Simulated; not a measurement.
**One input on several machines: MP2, C14H10 (acene series)**

Program: an electronic-structure code. No other job shared the machine, and each run was timed once from launch to exit. Hardware: an Arm Neoverse N1 node (56 of its 64 cores, memory capped at 64 GiB); a node with four NVIDIA GB300 Max-Q cards and 144 Grace (Neoverse V2) cores; a node with four NVIDIA GB200 cards and 144 Grace (Neoverse V2) cores; a node with eight NVIDIA H100 80GB cards and 96 AMD EPYC 7R13 cores; an Intel Xeon 6975P-C node (Granite Rapids, 96 cores, 192 hardware threads, 360 GiB). Times and memory are rounded to two significant figures, and ratios are formed from the unrounded values. A row is a single run, so small differences between rows aren't established. System services beside the runs took up to 3 cores (rounded up). Runs with a thread on every core shared the cores with them. Precision is the program's default, which can work at lower precision in parts of a run. Card memory is the largest of readings taken every 0.4 s, so short peaks can be missed, and it isn't given for runs under about 3 s. It shows what a run took, which needn't be the least that it can run in: the program holds more work at once where threads and free memory allow. The program fits or factors the two-electron integrals of a Gaussian basis by default. It has two schemes, and a run can build a set of factors by either or by both: the log gives each set's size, with a bound on the integrals' error for one scheme and none for the other.

Commands are shown without the flags for output files and display.

* atoms: 24
* electrons: 94
* basis: def2-tzvpp
* basis functions: 574
* integral factors (in one run; the count can differ a little by machine): 3498 (error up to 1.0e-3 eV)

Input:

```yaml
crystal:
  periodic: [false, false, false]
  atoms:
    - { symbol: C, position_ang: [0.0000, 0.7050, 0.0000] }
    - { symbol: H, position_ang: [-0.9439, 1.2500, 0.0000] }
    - { symbol: C, position_ang: [0.0000, -0.7050, 0.0000] }
    # ... 20 more atoms, left out here ...
    - { symbol: H, position_ang: [8.2705, -1.2500, 0.0000] }
basis:
  gaussian: { orbitals: def2-tzvpp }
correlation: { method: mp2 }
scf: { lower_state_search: "off" }
```

| machine share | command | wall time | stage clocks | of them the mean-field stage | outside them | CPU time | SCF iterations | threads | host memory (GiB) | fullest card (GiB) | remarks |
| --- | --- | --- | --- | --- | --- | --- | --- | --- | --- | --- | --- |
| 1 × GB300 | dft run input.yaml --backend cuda --devices 1 | 3.6 s | 3.0 s | 2.8 s | 0.65 s | 120 s | 17 | 144 | 1.2 | 8.1 |  |
| 1 × H100 | dft run input.yaml --backend cuda --devices 1 | 3.0 s | 1.7 s | 1.6 s | 1.3 s | 46 s | 17 | 96 | 1.2 | 7.4 |  |
| 56 threads, Neoverse N1 | taskset -c 8-63 dft run input.yaml --backend cpu --max-ram 64GiB | 6.9 s | 6.7 s | 5.1 s | 0.15 s | 5.0 min | 17 | 56 | 4.3 |  |  |
| 96 threads, EPYC 7R13 | dft run input.yaml --backend cpu | 6.2 s | 6.0 s | 5.3 s | 0.20 s | 7.2 min | 17 | 96 | 4.3 |  |  |
| 96 threads, Xeon 6975P-C | dft run input.yaml --backend cpu | 3.5 s | 3.4 s | 3.0 s | 0.11 s | 4.4 min | 17 | 96 | 4.4 |  | workers unbound |

The stage clocks are the program's own, summed: the mean-field stage and the correlated steps. The mean-field stage is one clock over all work up to the reference state: integrals, SCF, tests for a lower state where a run makes them, the wait for a card to open. The correlated steps include the solver's set-up. Outside lie the rest of start-up and exit.

SCF iterations count the mean-field evaluations that the program logged over all starts and steps, those after a first convergence included. Correlated methods freeze the cores.

«workers unbound»: the program didn't bind its workers to cores in this run.

The logs of these runs don't tell the arithmetic, which the program chooses by machine, so the machines needn't compute or store alike.

The runs on cards also kept host threads busy (see the CPU time), so differences between cards can come from their hosts too.

Among these rows the slowest by wall time (56 threads, Neoverse N1) takes 2.3 times as long as the fastest (1 × H100). Up to 44 % of a wall time lies outside the stage clocks (1 × H100), so the wall times show the speed at the clocked work only in part. On the stage clocks alone the slowest (56 threads, Neoverse N1) takes 4.0 times as long as the fastest (1 × H100). The fastest takes under 2 s, so this ratio is rough. In 5 of these rows the mean-field stage takes more than half of the clocked time, so the order isn't that of the correlated steps alone.

The gap on the stage clocks between 1 × GB300 and 1 × H100 (3.0 s against 1.7 s) wasn't traced.

Problem. How long does the same input take on 1 × GB200 (dft run input.yaml --backend cuda --devices 1)?

Solution. 2.5 s, in 17 SCF iterations, 0.82 times the time on 1 × H100; peak host memory 1.1 GiB. Of the wall time 1.9 s is on the stage clocks and 0.65 s outside. On the stage clocks alone it is 1.9 s against 1.7 s. The mean-field stage takes 1.8 s, the correlated steps 0.080 s (against 0.087 s). The mean-field stage holds the wait for the card to open, which has no clock of its own, so a stage this short says little about the card's speed.
